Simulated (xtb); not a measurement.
# CH3FIIn (SMILES [CH3][In]([F])[I]): GFN0-xTB

Aim: the vertical singlet–triplet gap of CH3FIIn at GFN0-xTB, from 2 runs. 

The calculation is run with xtb 6.7.1.

17 further runs of the same task are left out: 17 set aside as unsound or not needed.

### 1 The structure to begin with

CH3FIIn has 7 atoms, charge 0, and is taken as a singlet. SMILES: `[CH3][In]([F])[I]`. Geometry: relaxed at PBE0-D4/def2-TZVP.

Bond lengths: C1–In2 2.128 Å, In2–F3 1.952 Å, In2–I4 2.642 Å, C1–H5 1.090 Å, C1–H6 1.089 Å, C1–H7 1.089 Å. Angles: C1–In2–F3 118.6°, C1–In2–I4 131.1°, F3–In2–I4 110.3°, In2–C1–H5 109.1°, In2–C1–H6 109.1°, In2–C1–H7 108.8°, H5–C1–H6 109.2°, H5–C1–H7 110.3°, H6–C1–H7 110.3°.

### 2 Energy and forces at GFN0-xTB

Contents of xcontrol:

```
$chrg 0
$spin 0
$end
```

Contents of coord:

```
$coord angs
    -0.3048000     1.0231000     0.4075000  C
     0.3365000    -0.8614000    -0.3448000  In
     2.2516000    -1.1944000    -0.5227000  F
    -1.0376000    -2.9746000    -1.1367000  I
    -0.9262000     1.5125000    -0.3418000  H
    -0.8913000     0.8645000     1.3118000  H
     0.5717000     1.6303000     0.6268000  H
$end
```

Run with:

```sh
$ xtb coord --gfn 0 --input xcontrol --json --grad > coord.out
```

The log of the run, cut to the lines that bear on the results:

```text
* xtb version 6.7.1
[...]
          :  # basis functions                  34          :
[...]
          :  # electrons                        24          :
[...]
 Zeroth order Hamiltonian       ...        0 min,  0.000 sec ( 15.083%)
[...]
         ::                     SUMMARY                     ::
         :::::::::::::::::::::::::::::::::::::::::::::::::::::
         :: total energy             -12.496747819501 Eh    ::
         :: gradient norm              0.028170216466 Eh/a0 ::
         :: HOMO-LUMO gap              3.729117876699 eV    ::
         ::.................................................::
         :: H0 energy                -12.495498343012 Eh    ::
         :: repulsion energy           0.079048972771 Eh    ::
         :: electrostat energy        -0.078904491459 Eh    ::
         :: -> Gsolv                   0.000000000000 Eh    ::
         ::    -> Gsasa                0.000000000000 Eh    ::
         ::    -> Gshift               0.000000000000 Eh    ::
         :: dispersion energy         -0.001393957801 Eh    ::
         :: short-range corr.         -0.000000000000 Eh    ::
         :: add. restraining           0.000000000000 Eh    ::
         :: total charge              -0.000000000000 e     ::
         :::::::::::::::::::::::::::::::::::::::::::::::::::::
[...]
        12        2.0000           -0.4230471             -11.5117 (HOMO)
        13                         -0.2860046              -7.7826 (LUMO)
[...]
     #   Z          covCN         q      C6AA      α(0)
     1   6          3.636    -0.579    39.119     9.096
     2  49          2.410     0.429   288.020    32.787
     3   9          0.688    -0.241    11.732     3.947
     4  53          0.852    -0.168   382.736    33.794
     5   1          0.927     0.184     1.186     1.703
     6   1          0.927     0.184     1.186     1.703
     7   1          0.928     0.192     1.138     1.668
[...]
     #   Z sym  total        # sym  WBO       # sym  WBO       # sym  WBO
 ---------------------------------------------------------------------------
     1   6      3.932 --     7      0.957     6      0.955     5      0.955
                             2      0.844     4      0.162
     2  49      2.571 --     4      1.008     1      0.844     3      0.636
     3   9      0.732 --     2      0.636
     4  53      1.207 --     2      1.008     1      0.162
     5   1      0.983 --     1      0.955
     6   1      0.983 --     1      0.955
     7   1      0.984 --     1      0.957
 ---------------------------------------------------------------------------
[...]
          | TOTAL ENERGY              -12.496747819501 Eh   |
          | GRADIENT NORM               0.028170216466 Eh/α |
          | HOMO-LUMO GAP               3.729117876699 eV   |
           -------------------------------------------------
[...]
```

Standard error:

```text
normal termination of xtb
```

Wall time 0.033 s (1 thread of Arm Neoverse N1, shared host).

### 3 The triplet

Contents of .CHRG:

```
0
```

Contents of .UHF:

```
2
```

Contents of input.xyz:

```xyz
7
CH3FIIn
C     -0.30480     1.02310     0.40750
In     0.33650    -0.86140    -0.34480
F      2.25160    -1.19440    -0.52270
I     -1.03760    -2.97460    -1.13670
H     -0.92620     1.51250    -0.34180
H     -0.89130     0.86450     1.31180
H      0.57170     1.63030     0.62680
```

Run with:

```sh
$ xtb input.xyz --grad --gfn 0 --json -P 1 > out.txt
```

The log of the run, cut to the lines that bear on the results:

```text
* xtb version 6.7.1
[...]
          :  # basis functions                  34          :
[...]
          :  # electrons                        24          :
[...]
 Zeroth order Hamiltonian       ...        0 min,  0.000 sec ( 14.843%)
[...]
         ::                     SUMMARY                     ::
         :::::::::::::::::::::::::::::::::::::::::::::::::::::
         :: total energy             -12.359717030314 Eh    ::
         :: gradient norm              0.115658923046 Eh/a0 ::
         :: HOMO-LUMO gap              3.204042882317 eV    ::
         ::.................................................::
         :: H0 energy                -12.358467553826 Eh    ::
         :: repulsion energy           0.079048972771 Eh    ::
         :: electrostat energy        -0.078904491459 Eh    ::
         :: -> Gsolv                   0.000000000000 Eh    ::
         ::    -> Gsasa                0.000000000000 Eh    ::
         ::    -> Gshift               0.000000000000 Eh    ::
         :: dispersion energy         -0.001393957801 Eh    ::
         :: short-range corr.         -0.000000000000 Eh    ::
         :: add. restraining           0.000000000000 Eh    ::
         :: total charge              -0.000000000000 e     ::
         :::::::::::::::::::::::::::::::::::::::::::::::::::::
[...]
        13        1.0000           -0.2860046              -7.7826 (HOMO)
        14                         -0.1682582              -4.5785 (LUMO)
[...]
     #   Z          covCN         q      C6AA      α(0)
     1   6          3.636    -0.579    39.119     9.096
     2  49          2.410     0.429   288.020    32.787
     3   9          0.688    -0.241    11.732     3.947
     4  53          0.852    -0.168   382.736    33.794
     5   1          0.927     0.184     1.186     1.703
     6   1          0.927     0.184     1.186     1.703
     7   1          0.928     0.192     1.138     1.668
[...]
          | TOTAL ENERGY              -12.359717030314 Eh   |
          | GRADIENT NORM               0.115658923046 Eh/α |
          | HOMO-LUMO GAP               3.204042882317 eV   |
           -------------------------------------------------
[...]
```

Standard error:

```text
normal termination of xtb
```

It took 0.03 s on 1 thread of Arm Neoverse N1, shared host.

### 4 What came out

Level: GFN0-xTB.

| quantity | value |
| --- | --- |
| singlet: total energy | -12.49675 Eh |
| singlet: dipole moment | 5.29 D |
| singlet: HOMO energy | -11.51 eV |
| singlet: LUMO energy | -7.78 eV |
| singlet: HOMO–LUMO gap | 3.73 eV |
| singlet: dispersion energy | -3.66 kJ/mol |
| singlet: largest force on an atom | 1.143 eV/Å |
| singlet: mean polarisability (D4 model) | 84.7 bohr³ |
| triplet: total energy | -12.35972 Eh |
| triplet: dipole moment | 6.37 D |
| triplet: HOMO energy (partly filled) | -7.78 eV |
| triplet: LUMO energy | -4.58 eV |
| triplet: dispersion energy | -3.66 kJ/mol |
| triplet: largest force on an atom | 4.018 eV/Å |
| triplet: mean polarisability (D4 model) | 84.7 bohr³ |
| vertical energy of the triplet above the singlet | 3.729 eV |

In words: The method runs without spin polarisation, so open shells lack the exchange term that lowers high spin: such gaps come out too high and can have the wrong sign. The largest force (singlet) is 1.14 eV/Å: the shape isn't a stationary point for this species at this level. At this shape the triplet lies 3.73 eV (86 kcal/mol) above the singlet.
